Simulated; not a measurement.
# C7H5F3O: geometry at several levels

Wanted for C7H5F3O: geometry at several levels.

Method: the levels named in each step.

## 1. Starting point

Bond lengths (14 of 16 bonds, heavy atoms first): O1–C2 1.400 Å, C2–C3 1.515 Å, C3–C4 1.391 Å, C4–F5 1.344 Å, C4–C6 1.383 Å, C6–C7 1.383 Å, C7–C8 1.383 Å, C8–F9 1.341 Å, C3–C10 1.391 Å, C8–C10 1.389 Å, C10–F11 1.347 Å, O1–H12 0.965 Å, C2–H13 1.092 Å, C2–H14 1.102 Å. Angles (14 of 25 angles, heavy atoms first): O1–C2–C3 113.5°, C2–C3–C4 122.3°, C2–C3–C10 121.3°, C4–C3–C10 116.5°, C3–C4–F5 118.8°, C3–C4–C6 122.9°, F5–C4–C6 118.4°, C4–C6–C7 119.4°, C6–C7–C8 119.3°, C7–C8–F9 119.8°, C7–C8–C10 120.4°, F9–C8–C10 119.8°, C3–C10–C8 121.5°, C3–C10–F11 119.0°.

Coordinates:

```xyz
16

O    -2.7243   -0.4719   -0.9297
C    -2.1308    0.5474   -0.1746
C    -0.6258    0.4190   -0.0630
C     0.2354    1.4564   -0.4063
F    -0.2892    2.6188   -0.8297
C     1.6121    1.3479   -0.3225
C     2.1742    0.1628    0.1144
C     1.3473   -0.8881    0.4685
F     1.8818   -2.0398    0.9004
C    -0.0330   -0.7566    0.3849
F    -0.8198   -1.7864    0.7510
H    -2.5986   -1.3194   -0.4863
H    -2.3771    1.4800   -0.6861
H    -2.5547    0.5837    0.8415
H     2.2278    2.1870   -0.6028
H     3.2423    0.0409    0.1886
```

## 2. A rough first relaxation, PBE-D4/def2-SVP

input.yaml

```yaml
crystal:
  periodic: [false, false, false]
  atoms:
    - { symbol: O, position_ang: [-2.72425, -0.47187, -0.92975] }
    - { symbol: C, position_ang: [-2.13083, 0.54745, -0.17464] }
    - { symbol: C, position_ang: [-0.62579, 0.41905, -0.06296] }
    - { symbol: C, position_ang: [0.23545, 1.45642, -0.40627] }
    - { symbol: F, position_ang: [-0.28916, 2.6188, -0.82974] }
    - { symbol: C, position_ang: [1.61211, 1.34794, -0.32247] }
    - { symbol: C, position_ang: [2.17418, 0.1628, 0.11439] }
    - { symbol: C, position_ang: [1.34729, -0.88812, 0.46847] }
    - { symbol: F, position_ang: [1.88183, -2.03979, 0.90038] }
    - { symbol: C, position_ang: [-0.03303, -0.75664, 0.38492] }
    - { symbol: F, position_ang: [-0.81981, -1.78635, 0.75097] }
    - { symbol: H, position_ang: [-2.59859, -1.31942, -0.48626] }
    - { symbol: H, position_ang: [-2.37715, 1.48003, -0.68608] }
    - { symbol: H, position_ang: [-2.55474, 0.58367, 0.84151] }
    - { symbol: H, position_ang: [2.22783, 2.18697, -0.60285] }
    - { symbol: H, position_ang: [3.24228, 0.04091, 0.18858] }
basis:
  gaussian: { orbitals: def2-SVP }
hamiltonian:
  xc: pbe
  dispersion: d4
relax:
  f_tol: 0.03
  max_steps: 200
```

Started as:

```console
dft run input.yaml --threads 4 --pin off --max-ram 10240MiB --backend cpu --events-out ev --progress --plain --runs-dir out
```

Output, cut to the lines that bear on the results:

```text
Warning: RAYON_NUM_THREADS=4 ignored (pool sized by the plan → 4); use --threads N
[...]
Functional definition: PBE
[...]
1983 factors; their error is unknown
[...]
mean field -17505.22910225 eV, -643.3053040374 hartree, gradient 2.5e-5 eV, S^2 0.000000; 0 other end points of the search recorded, 0 dependent functions left out
[...]
reference -17505.22913432 eV, -643.3053052158 hartree; 41, 41 occupied and 138, 138 virtual orbitals, 1983 factors
relax step   1: F+E_penalty+E_count = -17505.68755440 eV  Δ(F+E_penalty+E_count) = +0.000e0 eV  max|allowed force component| = 7.589e-1 eV/Å  Δτ_max = 0.0000 Å  (32 SCF iters, accepted)
[...]
relax step   3: F+E_penalty+E_count = -17505.76905470 eV  Δ(F+E_penalty+E_count) = -8.673e-3 eV  max|allowed force component| = 5.554e-2 eV/Å  Δτ_max = 0.0252 Å  (32 SCF iters, accepted)
[...]
relax step   4: F+E_penalty+E_count = -17505.76954408 eV  Δ(F+E_penalty+E_count) = -4.894e-4 eV  max|allowed force component| = 2.848e-2 eV/Å  Δτ_max = 0.0123 Å  (33 SCF iters, accepted)
1983 factors; their error is unknown
[...]
mean field -17505.31469952 eV, -643.3084496790 hartree, gradient 2.5e-5 eV, S^2 0.000000; 1 other end points of the search recorded, 0 dependent functions left out
[...]
reference -17505.31473186 eV, -643.3084508673 hartree; 41, 41 occupied and 138, 138 virtual orbitals, 1983 factors
Total energy: -17505.76957641 eV, -643.3251660963 hartree
Atom 0 at    -2.737715    -0.475585    -0.957020 Å, force    -0.013279    -0.015942    -0.019416 eV/Å
Atom 1 at    -2.148757     0.535165    -0.167701 Å, force     0.011326     0.021746     0.023912 eV/Å
Atom 2 at    -0.636870     0.427011    -0.065268 Å, force    -0.004549    -0.006223     0.005879 eV/Å
Atom 3 at     0.233096     1.473974    -0.421585 Å, force     0.007465    -0.000736    -0.014861 eV/Å
Atom 4 at    -0.299272     2.632651    -0.859266 Å, force     0.004683    -0.009769     0.006607 eV/Å
Atom 5 at     1.625636     1.360834    -0.335832 Å, force    -0.006297    -0.001946     0.005717 eV/Å
Atom 6 at     2.187586     0.159516     0.120690 Å, force    -0.003825    -0.000340    -0.002530 eV/Å
Atom 7 at     1.354134    -0.903189     0.482994 Å, force     0.011475    -0.011679     0.004341 eV/Å
Atom 8 at     1.866500    -2.062566     0.922959 Å, force    -0.010998     0.015228    -0.005028 eV/Å
Atom 9 at    -0.039169    -0.757370     0.389910 Å, force     0.018305     0.028476    -0.004737 eV/Å
Atom 10 at    -0.829956    -1.794180     0.747150 Å, force    -0.007979    -0.006034     0.002506 eV/Å
Atom 11 at    -2.567876    -1.325131    -0.508759 Å, force     0.007593     0.013153     0.003257 eV/Å
Atom 12 at    -2.399566     1.504892    -0.639546 Å, force     0.001430    -0.009264     0.005466 eV/Å
Atom 13 at    -2.570701     0.565133     0.868832 Å, force     0.002493    -0.009528    -0.012020 eV/Å
Atom 14 at     2.254252     2.213115    -0.629448 Å, force    -0.005996    -0.011238     0.002333 eV/Å
Atom 15 at     3.276298     0.027579     0.200091 Å, force    -0.011847     0.004096    -0.001428 eV/Å
Dipole moment:     0.267728     0.111383     0.185130 e Å
```

Run time: 19 s. Hardware: 4 threads of Arm Neoverse V1, shared host; peak memory 0.28 GiB.

Relaxation path:

```
step  E - E(step 1) (eV)  largest force component (eV/Å)
   1              0.0000                          0.7589
   2             -0.0728                          0.2703
   3             -0.0815                          0.0555
   4             -0.0820                          0.0285
```

Step 1 is the start.

Before: Bond lengths (14 of 16 bonds, heavy atoms first): O1–C2 1.400 Å, C2–C3 1.515 Å, C3–C4 1.391 Å, C4–F5 1.344 Å, C4–C6 1.383 Å, C6–C7 1.383 Å, C7–C8 1.383 Å, C8–F9 1.341 Å, C3–C10 1.391 Å, C8–C10 1.389 Å, C10–F11 1.347 Å, O1–H12 0.965 Å, C2–H13 1.092 Å, C2–H14 1.102 Å. Angles (14 of 25 angles, heavy atoms first): O1–C2–C3 113.5°, C2–C3–C4 122.3°, C2–C3–C10 121.3°, C4–C3–C10 116.5°, C3–C4–F5 118.8°, C3–C4–C6 122.9°, F5–C4–C6 118.4°, C4–C6–C7 119.4°, C6–C7–C8 119.3°, C7–C8–F9 119.8°, C7–C8–C10 120.4°, F9–C8–C10 119.8°, C3–C10–C8 121.5°, C3–C10–F11 119.0°.

After: Bond lengths (14 of 16 bonds, heavy atoms first): O1–C2 1.411 Å, C2–C3 1.519 Å, C3–C4 1.407 Å, C4–F5 1.348 Å, C4–C6 1.400 Å, C6–C7 1.403 Å, C7–C8 1.398 Å, C8–F9 1.342 Å, C3–C10 1.403 Å, C8–C10 1.404 Å, C10–F11 1.352 Å, O1–H12 0.975 Å, C2–H13 1.107 Å, C2–H14 1.120 Å. Angles (14 of 25 angles, heavy atoms first): O1–C2–C3 113.7°, C2–C3–C4 123.0°, C2–C3–C10 120.4°, C4–C3–C10 116.6°, C3–C4–F5 118.5°, C3–C4–C6 122.6°, F5–C4–C6 118.8°, C4–C6–C7 119.2°, C6–C7–C8 119.8°, C7–C8–F9 120.9°, C7–C8–C10 119.7°, F9–C8–C10 119.4°, C3–C10–C8 122.1°, C3–C10–F11 119.0°.

## 3. Relaxation, HF/STO-3G

input.yaml

```yaml
crystal:
  periodic: [false, false, false]
  atoms:
    - { symbol: O, position_ang: [-2.73771453, -0.475585, -0.9570198] }
    - { symbol: C, position_ang: [-2.14875698, 0.53516549, -0.16770149] }
    - { symbol: C, position_ang: [-0.63686998, 0.427011, -0.06526814] }
    - { symbol: C, position_ang: [0.23309567, 1.47397437, -0.4215847] }
    - { symbol: F, position_ang: [-0.29927158, 2.63265068, -0.85926592] }
    - { symbol: C, position_ang: [1.62563598, 1.36083449, -0.33583192] }
    - { symbol: C, position_ang: [2.18758591, 0.15951596, 0.12068968] }
    - { symbol: C, position_ang: [1.35413388, -0.90318915, 0.48299395] }
    - { symbol: F, position_ang: [1.8664999, -2.06256602, 0.92295857] }
    - { symbol: C, position_ang: [-0.03916936, -0.75736972, 0.38990984] }
    - { symbol: F, position_ang: [-0.82995607, -1.79418013, 0.74714984] }
    - { symbol: H, position_ang: [-2.56787601, -1.32513067, -0.50875862] }
    - { symbol: H, position_ang: [-2.39956581, 1.50489237, -0.63954643] }
    - { symbol: H, position_ang: [-2.57070072, 0.56513266, 0.86883204] }
    - { symbol: H, position_ang: [2.25425156, 2.21311514, -0.62944755] }
    - { symbol: H, position_ang: [3.27629812, 0.02757853, 0.20009064] }
basis:
  gaussian: { orbitals: STO-3G }
hamiltonian:
  xc: hf
relax:
  f_tol: 0.004
  max_steps: 150
```

Started as:

```console
dft run input.yaml --threads 4 --pin off --max-ram 10240MiB --backend cpu --events-out ev --progress --plain --runs-dir out
```

Output, cut to the lines that bear on the results:

```text
Warning: RAYON_NUM_THREADS=4 ignored (pool sized by the plan → 4); use --threads N
[...]
Functional definition: HF
[...]
956 factors; integrals over basis functions are off by at most 1.4e-5 eV
[...]
mean field -17215.88880500 eV, -632.6722442354 hartree, gradient 1.6e-5 eV, S^2 0.000000; 0 other end points of the search recorded, 0 dependent functions left out
[...]
reference -17215.88880500 eV, -632.6722442354 hartree; 41, 41 occupied and 19, 19 virtual orbitals, 956 factors
relax step   1: F+E_penalty+E_count = -17215.88880500 eV  Δ(F+E_penalty+E_count) = +0.000e0 eV  max|allowed force component| = 1.742e0 eV/Å  Δτ_max = 0.0000 Å  (30 SCF iters, accepted)
[...]
relax step   4: F+E_penalty+E_count = -17215.99606116 eV  Δ(F+E_penalty+E_count) = -8.445e-4 eV  max|allowed force component| = 5.936e-2 eV/Å  Δτ_max = 0.0203 Å  (27 SCF iters, accepted)
[...]
Atom 6 at     2.169509     0.162997     0.123622 Å, force    -0.000207    -0.000347     0.000206 eV/Å
Atom 7 at     1.346054    -0.907391     0.458599 Å, force     0.000848    -0.000093    -0.000293 eV/Å
Atom 8 at     1.873876    -2.083165     0.884243 Å, force     0.000358     0.000193    -0.000227 eV/Å
Atom 9 at    -0.045359    -0.764032     0.354015 Å, force    -0.000541     0.000118     0.000001 eV/Å
Atom 10 at    -0.859172    -1.806614     0.674904 Å, force    -0.000203     0.000029     0.000366 eV/Å
Atom 11 at    -2.487279    -1.330001    -0.370443 Å, force    -0.000166     0.000030    -0.000001 eV/Å
Atom 12 at    -2.390515     1.473648    -0.721371 Å, force    -0.000276    -0.000009     0.000045 eV/Å
Atom 13 at    -2.565060     0.647840     0.830945 Å, force     0.000159     0.000115     0.000081 eV/Å
Atom 14 at     2.249720     2.192176    -0.574979 Å, force     0.000208    -0.000265    -0.000146 eV/Å
Atom 15 at     3.242650     0.047087     0.206544 Å, force     0.000022     0.000095     0.000170 eV/Å
Dipole moment:     0.293208     0.138915     0.205869 e Å
```

It took 13 s on 4 threads of Arm Neoverse V1, shared host; peak memory 0.16 GiB.

The steps of the relaxation:

```csv
step,E - E(step 1) (eV),largest force component (eV/Å)
1,0.0000,1.7424
2,-0.1007,0.3177
3,-0.1064,0.0500
4,-0.1073,0.0594
5,-0.1079,0.0324
6,-0.1084,0.0276
7,-0.1086,0.0218
8,-0.1088,0.0247
9,-0.1087,0.0271
10,-0.1088,0.0129
11,-0.1088,0.0104
12,-0.1088,0.0019
```

Step 1 is the start. Step 9 was tried and not accepted.

Before: Bond lengths (14 of 16 bonds, heavy atoms first): O1–C2 1.411 Å, C2–C3 1.519 Å, C3–C4 1.407 Å, C4–F5 1.348 Å, C4–C6 1.400 Å, C6–C7 1.403 Å, C7–C8 1.398 Å, C8–F9 1.342 Å, C3–C10 1.403 Å, C8–C10 1.404 Å, C10–F11 1.352 Å, O1–H12 0.975 Å, C2–H13 1.107 Å, C2–H14 1.120 Å. Angles (14 of 25 angles, heavy atoms first): O1–C2–C3 113.7°, C2–C3–C4 123.0°, C2–C3–C10 120.4°, C4–C3–C10 116.6°, C3–C4–F5 118.5°, C3–C4–C6 122.6°, F5–C4–C6 118.8°, C4–C6–C7 119.2°, C6–C7–C8 119.8°, C7–C8–F9 120.9°, C7–C8–C10 119.7°, F9–C8–C10 119.4°, C3–C10–C8 122.1°, C3–C10–F11 119.0°.

After: Bond lengths (14 of 16 bonds, heavy atoms first): O1–C2 1.434 Å, C2–C3 1.538 Å, C3–C4 1.397 Å, C4–F5 1.356 Å, C4–C6 1.394 Å, C6–C7 1.383 Å, C7–C8 1.391 Å, C8–F9 1.357 Å, C3–C10 1.393 Å, C8–C10 1.403 Å, C10–F11 1.361 Å, O1–H12 0.990 Å, C2–H13 1.093 Å, C2–H14 1.099 Å. Angles (14 of 25 angles, heavy atoms first): O1–C2–C3 113.2°, C2–C3–C4 122.0°, C2–C3–C10 119.9°, C4–C3–C10 118.1°, C3–C4–F5 119.3°, C3–C4–C6 121.2°, F5–C4–C6 119.5°, C4–C6–C7 120.0°, C6–C7–C8 120.2°, C7–C8–F9 120.8°, C7–C8–C10 119.4°, F9–C8–C10 119.8°, C3–C10–C8 121.2°, C3–C10–F11 118.9°.

[end of part 1 of 2]
